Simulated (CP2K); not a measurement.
# CH4FNOSn (SMILES [F][SnH]1[NH]C[O]1) at GFN1-xTB

What is the vertical electron affinity of CH4FNOSn at GFN1-xTB? 

Program for the calculation: CP2K 2026.2.

2 further runs of the same task are left out: 2 that didn't finish.

### Step 1. The structure to begin with

CH4FNOSn: 9 atoms, total charge 0, spin state singlet. As SMILES, `[F][SnH]1[NH]C[O]1`. The shape comes from GFN2-xTB, which is rough for such elements, and wasn't checked as a minimum.

Bond lengths: F1–Sn2 2.034 Å, Sn2–N3 2.274 Å, N3–C4 1.416 Å, Sn2–O5 2.245 Å, C4–O5 1.344 Å, N3–H7 1.019 Å, C4–H8 1.108 Å, C4–H9 1.107 Å. Some angles: F1–Sn2–N3 102.9°, F1–Sn2–O5 108.2°, N3–Sn2–O5 60.1°, Sn2–N3–C4 89.7°, N3–C4–O5 110.0°, Sn2–O5–C4 92.8°, Sn2–N3–H7 130.4°, C4–N3–H7 112.7°, N3–C4–H8 114.7°, N3–C4–H9 104.9°.

### Step 2. Energy and gradient at GFN1-xTB

Input file run.inp:

```
&GLOBAL
  PROJECT_NAME run
  RUN_TYPE ENERGY_FORCE
  PRINT_LEVEL MEDIUM
&END GLOBAL

&FORCE_EVAL
  METHOD QUICKSTEP
  &DFT
    # Quickstep
    &QS
      METHOD XTB
      EPS_DEFAULT 1.0E-10
      &XTB
        GFN_TYPE TBLITE
        &TBLITE
          METHOD GFN1
        &END TBLITE
        CHECK_ATOMIC_CHARGES F
      &END XTB
    &END QS
    # isolated system
    &POISSON
      PERIODIC NONE
      POISSON_SOLVER ANALYTIC
    &END POISSON
    # self-consistent field
    &SCF
      SCF_GUESS ATOMIC
      EPS_SCF 1.0E-07
      MAX_SCF 150
      ADDED_MOS 2
      &DIAGONALIZATION
        ALGORITHM STANDARD
      &END DIAGONALIZATION
      &MIXING
        METHOD DIRECT_P_MIXING
        ALPHA 0.4
      &END MIXING
      &SMEAR ON
        METHOD FERMI_DIRAC
        ELECTRONIC_TEMPERATURE [K] 300
      &END SMEAR
    &END SCF
    # extra output
    &PRINT
      &MOMENTS
        PERIODIC F
        REFERENCE COM
        MAX_MOMENT 1
      &END MOMENTS
      &MO ON
        ENERGIES T
        OCCUPATION_NUMBERS T
        NDIGITS 6
        &EACH
          QS_SCF 0
        &END EACH
        ADD_LAST NUMERIC
      &END MO
      &HIRSHFELD OFF
      &END HIRSHFELD
    &END PRINT
  &END DFT
  &SUBSYS
    &CELL
      ABC 10.8 12.4 11.9
      PERIODIC NONE
    &END CELL
    &COORD
      F     -1.802650     2.289070    -0.344870
      Sn    -0.074660     1.278630    -0.707090
      N      0.102470    -0.087610     1.101530
      C      0.067900    -1.214500     0.244240
      O     -0.567470    -0.903560    -0.898950
      H      0.967880     2.455730    -2.064980
      H      0.831860    -0.155290     1.809200
      H      1.045980    -1.711710     0.093000
      H     -0.571310    -1.950760     0.767920
    &END COORD
    &TOPOLOGY
      &CENTER_COORDINATES
      &END CENTER_COORDINATES
    &END TOPOLOGY
  &END SUBSYS
  # extra output
  &PRINT
    &FORCES ON
    &END FORCES
  &END PRINT
&END FORCE_EVAL
```

Run with:

```sh
OMP_NUM_THREADS=1 cp2k.psmp -i run.inp -o run.out
```

The log of the run:

```text
CP2K| version string:                                       CP2K version 2026.2
 CP2K| Input file name                                                   run.inp

 GLOBAL| Basis set file name                                           BASIS_SET
 GLOBAL| Potential file name                                           POTENTIAL
 GLOBAL| Coordinate file name                                      __STD_INPUT__
 GLOBAL| Method name                                                        CP2K
 GLOBAL| Project name                                                        run
 GLOBAL| Run type                                                   ENERGY_FORCE
 GLOBAL| FFT library                                                       FFTW3
 GLOBAL| Diagonalization library                                       ScaLAPACK
 GLOBAL| Global print level                                               MEDIUM
 GLOBAL| Total number of message passing processes                             1
 GLOBAL| Number of threads for this process                                    1
 GLOBAL| CPU model name                          AMD EPYC 7R43 64-Core Processor

 CELL| Volume [angstrom^3]:                                          1593.648000
 CELL| Vector a [angstrom]:      10.800     0.000     0.000   |a| =    10.800000
 CELL| Vector b [angstrom]:       0.000    12.400     0.000   |b| =    12.400000
 CELL| Vector c [angstrom]:       0.000     0.000    11.900   |c| =    11.900000
 CELL| Angle (b,c), alpha [degree]:                                    90.000000
 CELL| Angle (a,c), beta  [degree]:                                    90.000000
 CELL| Angle (a,b), gamma [degree]:                                    90.000000
 CELL| Numerically orthorhombic:                                             YES
 CELL| Periodicity                                                          NONE

 GENERATE|  Preliminary Number of Bonds generated:                             0
 GENERATE|  Achieved consistency in connectivity generation.

                  #####   #####        #     #   #     #       #
                 #     # #     #      #    ##### #     #   # #####  ####
                 #     # #           #       #   ###   #       #   #    #
                 #     #  #####     #        #   #  #  #   #   #   ######
                 #   # #       #   #         #   #   # #   #   #   #
                 #    #  #     #  #          #   #  #  # # #   #    #   #
                  #### #  #####  #           #   ###   ##  #   #     ###

                                   GFN1-xTB
                                 Version 0.0

 xTB| Parameter file                                             xTB1_parameters
 xTB| Basis expansion STO-NG                                                   6
 xTB| Basis expansion STO-NG for Hydrogen                                      4
 xTB| Repulsive pair potential accuracy                               0.1000E-09
 xTB| Repulsive enhancement factor                                      0.000000
 xTB| Halogen interaction potential                                            T
 xTB| Halogen interaction potential cutoff radius                         20.000
 xTB| Nonbonded interactions                                                   F
 xTB| vdW potential type:                                              DFTD3(BJ)
 xTB| D3 Dispersion: Parameter                                         dftd3.dat
 xTB| Huckel constants ks kp kd                        1.850     2.250     2.000
 xTB| Huckel constants ksp k2sh                                  2.080     2.850
 xTB| Mataga-Nishimoto exponent                                            2.000
 xTB| Repulsion potential exponent                                         1.500
 xTB| Coordination number scaling kcn(s) kcn(p) kc     0.006    -0.003    -0.005
 xTB| Electronegativity scaling                                           -0.007
 xTB| Halogen potential scaling kxr kx2                          1.300     0.440
 xTB| SCC mixer:                                                       AUTO
 xTB| tblite accuracy:                                                 1.000E+00
 xTB| tblite SCC mixer damping:                                            0.400
 xTB| tblite SCC mixer iterations:                                           250
 xTB| tblite SCC mixer memory:                                               250
 xTB| tblite SCC mixer solver:                                         GVD
 xTB| tblite SCC mixer omega0:                                         1.000E-02
 xTB| tblite SCC mixer min weight:                                     1.000E+00
 xTB| tblite SCC mixer max weight:                                     1.000E+05
 xTB| tblite SCC mixer weight factor:                                  1.000E-02

 ATOMIC KIND INFORMATION

  1. Atomic kind: F                                     Number of atoms:       1

     Orbital Basis Set                                                 F _STO-6G

       Number of orbital shell sets:                                           2
       Number of orbital shells:                                               2
       Number of primitive Cartesian functions:                               12
       Number of Cartesian basis functions:                                    4
       Number of spherical basis functions:                                    4
       Norm type:                                                              3

     AE Potential information for                                       Fluorine
       Gaussian exponent of the core charge distribution:               3.858025
       Electronic configuration (s p d ...):                       2   5   0   0

[... 141 lines left out ...]
 Number of orbital functions:                                                 33
 Number of independent orbital functions:                                     33

 SCF WAVEFUNCTION OPTIMIZATION

  Step     Update method      Time    Convergence         Total energy    Change
  ------------------------------------------------------------------------------
     1 TBLite/Diag 0.40E+00    0.0     1.96352556       -13.4375076216 -1.34E+01
     2 TBLite/Diag 0.40E+00    0.0     1.96350660       -18.8955634099 -5.46E+00
     3 TBLite/Diag 0.40E+00    0.0     0.20008398       -19.3859066032 -4.90E-01
     4 TBLite/Diag 0.40E+00    0.0     0.25028314       -19.5817958565 -1.96E-01
     5 TBLite/Diag 0.40E+00    0.0     0.18727655       -19.4810441176  1.01E-01
     6 TBLite/Diag 0.40E+00    0.0     0.89208229       -19.6876963233 -2.07E-01
     7 TBLite/Diag 0.40E+00    0.0     0.21240429       -19.7438096273 -5.61E-02
     8 TBLite/Diag 0.40E+00    0.0     0.11030776       -19.7396899873  4.12E-03
     9 TBLite/Diag 0.40E+00    0.0     0.28681687       -19.7394570182  2.33E-04
    10 TBLite/Diag 0.40E+00    0.0     0.07284356       -19.7481476179 -8.69E-03
    11 TBLite/Diag 0.40E+00    0.0     0.04661819       -19.7508613210 -2.71E-03
    12 TBLite/Diag 0.40E+00    0.0     0.03401730       -19.7515391010 -6.78E-04
    13 TBLite/Diag 0.40E+00    0.0     0.00271416       -19.7515585943 -1.95E-05
    14 TBLite/Diag 0.40E+00    0.0     0.00100373       -19.7515621338 -3.54E-06
    15 TBLite/Diag 0.40E+00    0.0     0.00181518       -19.7515645603 -2.43E-06
    16 TBLite/Diag 0.40E+00    0.0     0.00024416       -19.7515646172 -5.69E-08
    17 TBLite/Diag 0.40E+00    0.0     0.00008057       -19.7515646337 -1.66E-08
    18 TBLite/Diag 0.40E+00    0.0     0.00007764       -19.7515646369 -3.21E-09
    19 TBLite/Diag 0.40E+00    0.0     0.00000532       -19.7515646370 -7.60E-11
    20 TBLite/Diag 0.40E+00    0.0     0.00000253       -19.7515646370 -8.62E-12
    21 TBLite/Diag 0.40E+00    0.0     0.00000066       -19.7515646370 -6.68E-13
    22 TBLite/Diag 0.40E+00    0.0     0.00000005       -19.7515646370 -1.78E-14

  *** SCF run converged in    22 steps ***

  Core Hamiltonian energy:                                    -19.92049437355843
  Repulsive potential energy:                                   0.07511738536707
  Electrostatic energy:                                         0.09635866065315
  Self-consistent dispersion energy:                            0.00000000000000
  Non-self consistent dispersion energy:                       -0.00254630946916
  Correction for halogen bonding:                               0.00000000000000
  Electronic entropic energy:                                  -0.00000000000666
  Fermi energy:                                                -0.40391426147609

  Total energy:                                               -19.75156463701402
  Total energy (extrapolated to T->0):                        -19.75156463701069

 MULLIKEN POPULATION ANALYSIS

  # Atom   Element   Kind        Atomic population                    Net charge
       1     F          1                 7.358743                     -0.358743
       2     Sn         2                 3.360361                      0.639639
       3     N          3                 5.365653                     -0.365653
[... 5 lines of this table left out ...]
       9     H          6                 0.904470                      0.095530
 # Total charge                          30.000000                     -0.000000

 TB_DIPOLE| Dipole type                                             non-periodic
 TB_DIPOLE| Ref. Point [Bohr]      10.42948424      12.92193329      10.60215536
 TB_DIPOLE| Moment [a.u.]           1.88538706      -0.24519129       0.54681169
 TB_DIPOLE| Moment [Debye]          4.79217544      -0.62321404       1.38985655
 TB_DIPOLE| Derivative [a.u.]       0.00000000       0.00000000       0.00000000

 MO| EIGENVALUES AND OCCUPATION NUMBERS
 MO|
 MO|  Index      Eigenvalue [a.u.]        Eigenvalue [eV]             Occupation
 MO|      1              -0.955068             -25.988722               2.000000
 MO|      2              -0.775079             -21.090981               2.000000
 MO|      3              -0.759170             -20.658073               2.000000
[... 29 lines of this table left out ...]
 MO|     33               0.485869              13.221170               0.000000
 MO| Sum:                                                              30.000000
 MO| E(Fermi):           -0.403914 a.u.        -10.991066 eV

 ENERGY| Total FORCE_EVAL ( QS ) energy [hartree]            -19.751564637014020

 FORCES| Atomic forces [hartree/bohr]
 FORCES|   Atom     x               y               z               |f|
 FORCES|      1  1.46802149E-02 -6.94606377E-03 -3.96834783E-03   1.67183820E-02
 FORCES|      2  1.23652050E-03 -6.61483151E-03 -3.90959257E-03   7.78266619E-03
 FORCES|      3 -2.36380633E-03  5.64369561E-03  4.24957168E-03   7.44968052E-03
[... 6 lines of this table left out ...]
 FORCES| Sum     1.07986536E-16 -2.23887749E-17 -8.32667268E-17
 FORCES| Total atomic force                                       1.38187181E-16

 MEMORY| Estimated peak process memory [MiB]                                 193

 -------------------------------------------------------------------------------
 ----                             MULTIGRID INFO                            ----
 -------------------------------------------------------------------------------
 total grid count     :          5700              cutoff [a.u.]            1.00

 -------------------------------------------------------------------------------
 -                                                                             -
 -                                T I M I N G                                  -
 -                                                                             -
 -------------------------------------------------------------------------------
 SUBROUTINE                       CALLS  ASD         SELF TIME        TOTAL TIME
                                MAXIMUM       AVERAGE  MAXIMUM  AVERAGE  MAXIMUM
 CP2K                                 1  1.0    0.004    0.004    0.057    0.057
 qs_forces                            1  2.0    0.000    0.000    0.044    0.044
 qs_energies                          1  3.0    0.000    0.000    0.040    0.040
 scf_env_do_scf                       1  4.0    0.000    0.000    0.036    0.036
 scf_env_do_scf_inner_loop           22  5.0    0.001    0.001    0.036    0.036
 qs_scf_new_mos                      22  6.0    0.000    0.000    0.032    0.032
 cp_dbcsr_plus_fm_fm_t               24  7.9    0.000    0.000    0.016    0.016
 calculate_dm_sparse                 23  7.0    0.000    0.000    0.016    0.016
 dbcsr_multiply_generic              24  8.9    0.001    0.001    0.012    0.012
 qs_init_subsys                       1  2.0    0.002    0.002    0.008    0.008
 copy_dbcsr_to_fm                    45  7.4    0.000    0.000    0.007    0.007
 make_m2s                            48  9.9    0.000    0.000    0.007    0.007
 eigensolver                         23  7.0    0.001    0.001    0.007    0.007
 dbcsr_complete_redistribute         93  9.2    0.003    0.003    0.006    0.006
 qs_diis_b_step                      21  7.0    0.000    0.000    0.006    0.006
 -------------------------------------------------------------------------------

 -------------------------------------------------------------------------------
```

Wall time 1 s (1 thread of AMD EPYC 7R43 (Zen 3), shared host); peak memory 0.19 GiB.

(Part 1 of 2 ends here.)
